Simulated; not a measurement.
A first try at a geometry optimisation of C₃H₈O₂Si, SMILES CCC(=O)O[SiH3], using the program through its Python package.

`c3h8o2si.xyz`
```text
14

C    -2.19040    0.06580   -0.27510
C    -1.22140   -0.54590    0.72970
C     0.13830    0.05910    0.58350
O     0.44860    1.07100    1.27030
O     1.03110   -0.48080   -0.34610
Si    2.62930    0.16510   -0.61970
H    -1.83660   -0.11670   -1.31250
H    -2.28190    1.16010   -0.10560
H    -3.19220   -0.39760   -0.15460
H    -1.15700   -1.64200    0.55980
H    -1.60100   -0.37680    1.76070
H     3.40320    0.10440    0.62920
H     2.52340    1.56290   -1.06410
H     3.30670   -0.62850   -1.65550
```

The script, `c3h8o2si.py`:
```python
import dft
import numpy as np

molecule = dft.Crystal.molecule_from_extxyz('c3h8o2si.xyz')

base = (
    molecule.calculation()
    .basis(gaussian='def2-SVP')
    .functional('b3lyp', dispersion='d3bj')
    .hubbard('C', 'p', u_eff=4.0)
)
symbols = [site.symbol for site in molecule.cartesian_sites]
start = np.array([site.position_ang for site in molecule.cartesian_sites], dtype=float)
def progress(event):
    if event['event'] == 'relax_step':
        row = event['data']
        print(f'step {row["step"]:3d}  E = {row["lagrangian_ev"]:.6f} eV  max force {row["allowed_force_max_ev_ang"]:.4f} eV/A')


report = base.relax(force_tolerance=0.01, max_steps=30).session().plan().execute(on_event=progress).report
end = np.array(report['positions_ang'])

for key in ('converged', 'free_energy_ev', 'reference_energy_ev', 'n_frozen', 'n_occupied', 'n_virtual'):
    print(f'{key:22s} {report[key]}')

print('bond        before    after (A)')
for i, j in [(0, 1), (0, 6), (0, 7), (0, 8), (1, 2), (1, 9), (1, 10), (2, 3), (2, 4), (4, 5), (5, 11), (5, 12), (5, 13)]:
    d0, d1 = (np.linalg.norm(xyz[i] - xyz[j]) for xyz in (start, end))
    print(f'{symbols[i]}{i}-{symbols[j]}{j}'.ljust(10), f'{d0:8.4f} {d1:8.4f}')

charges = report['charge_distribution']
print('dipole moment', round(4.803205 * float(np.linalg.norm(charges['dipole_moment_e_ang'])), 3), 'D')
print('Mulliken:', [(s, round(q, 3)) for s, q in zip(symbols, charges['mulliken_charges_e'])])
```

```console
$ python c3h8o2si.py
Traceback (most recent call last):
  File "c3h8o2si.py", line 20, in <module>
    report = base.relax(force_tolerance=0.01, max_steps=30).session().plan().execute(on_event=progress).report
             ~~~~~~~~~~~~~~~~~~~~~~~~~~~~~~~~~~~~~~~~~~~~~~~~~~~~~~^^
  ...
dft.RefusalError: invalid value for `basis.gaussian`: such a run doesn't read hamiltonian.hubbard; remove what it names
$ echo $?
1
```
(Library frames cut from the traceback.)

What is wrong, and how is it mended?

The fault: a Hubbard U isn't read in a Gaussian basis. The cap on steps that the faulty run carried goes too. Mended:

```diff
--- before
+++ after
@@ -9,3 +9,2 @@
     .functional('b3lyp', dispersion='d3bj')
-    .hubbard('C', 'p', u_eff=4.0)
 )
@@ -19,3 +18,3 @@
 
-report = base.relax(force_tolerance=0.01, max_steps=30).session().plan().execute(on_event=progress).report
+report = base.relax(force_tolerance=0.01).session().plan().execute(on_event=progress).report
 end = np.array(report['positions_ang'])
```

With that change:

```console
$ python c3h8o2si.py
step   1  E = -15207.328584 eV  max force 3.1823 eV/A
step   2  E = -15207.625082 eV  max force 1.0174 eV/A
step   3  E = -15207.641544 eV  max force 0.5341 eV/A
step   4  E = -15207.653938 eV  max force 0.0818 eV/A
step   5  E = -15207.654629 eV  max force 0.0318 eV/A
step   6  E = -15207.655176 eV  max force 0.0735 eV/A
step   7  E = -15207.657321 eV  max force 0.1527 eV/A
step   8  E = -15207.655084 eV  max force 0.5095 eV/A
step   9  E = -15207.660353 eV  max force 0.1142 eV/A
step  10  E = -15207.663702 eV  max force 0.1972 eV/A
step  11  E = -15207.665962 eV  max force 0.1935 eV/A
step  12  E = -15207.668409 eV  max force 0.1749 eV/A
step  13  E = -15207.664664 eV  max force 0.4402 eV/A
step  14  E = -15207.672290 eV  max force 0.0494 eV/A
step  15  E = -15207.673850 eV  max force 0.1091 eV/A
step  16  E = -15207.674612 eV  max force 0.1381 eV/A
step  17  E = -15207.675194 eV  max force 0.0607 eV/A
step  18  E = -15207.675674 eV  max force 0.0343 eV/A
step  19  E = -15207.675856 eV  max force 0.0455 eV/A
step  20  E = -15207.675887 eV  max force 0.0295 eV/A
step  21  E = -15207.675939 eV  max force 0.0136 eV/A
step  22  E = -15207.675945 eV  max force 0.0101 eV/A
step  23  E = -15207.675950 eV  max force 0.0033 eV/A
converged              True
free_energy_ev         -15207.676228809836
reference_energy_ev    -15207.180411465028
n_frozen               0
n_occupied             [28, 28]
n_virtual              [100, 100]
bond        before    after (A)
C0-C1        1.5241   1.5307
C0-H6        1.1112   1.0993
C0-H7        1.1111   1.1014
C0-H8        1.1103   1.1004
C1-C2        1.4954   1.5105
C1-H9        1.1111   1.1045
C1-H10       1.1116   1.0989
C2-O3        1.2617   1.2088
C2-O4        1.3974   1.3498
O4-Si5       1.7454   1.7194
Si5-H11      1.4705   1.4840
Si5-H12      1.4706   1.4841
Si5-H13      1.4702   1.4843
dipole moment 1.702 D
Mulliken: [('C', -0.017), ('C', 0.036), ('C', 0.176), ('O', -0.227), ('O', -0.422), ('Si', 0.596), ('H', 0.035), ('H', 0.022), ('H', 0.02), ('H', 0.036), ('H', 0.024), ('H', -0.087), ('H', -0.088), ('H', -0.104)]
```

What to keep in mind:
- Total energies depend on the basis set; only differences at equal settings carry meaning.
- The end point is the stationary point reached from this start; no frequency run checks that it is a minimum, and the basis set is modest.
- Total less reference energy is the dispersion correction.
- b3lyp holds the VWN-RPA fit, as in Gaussian; the form of ORCA and Turbomole is b3lyp5.
- Hardware and time: 3.1 min on 1 thread of Arm Neoverse V1, on a shared host, peak memory 0.38 GiB.

(Lines on the test bed's own set-up are left out of the output.)
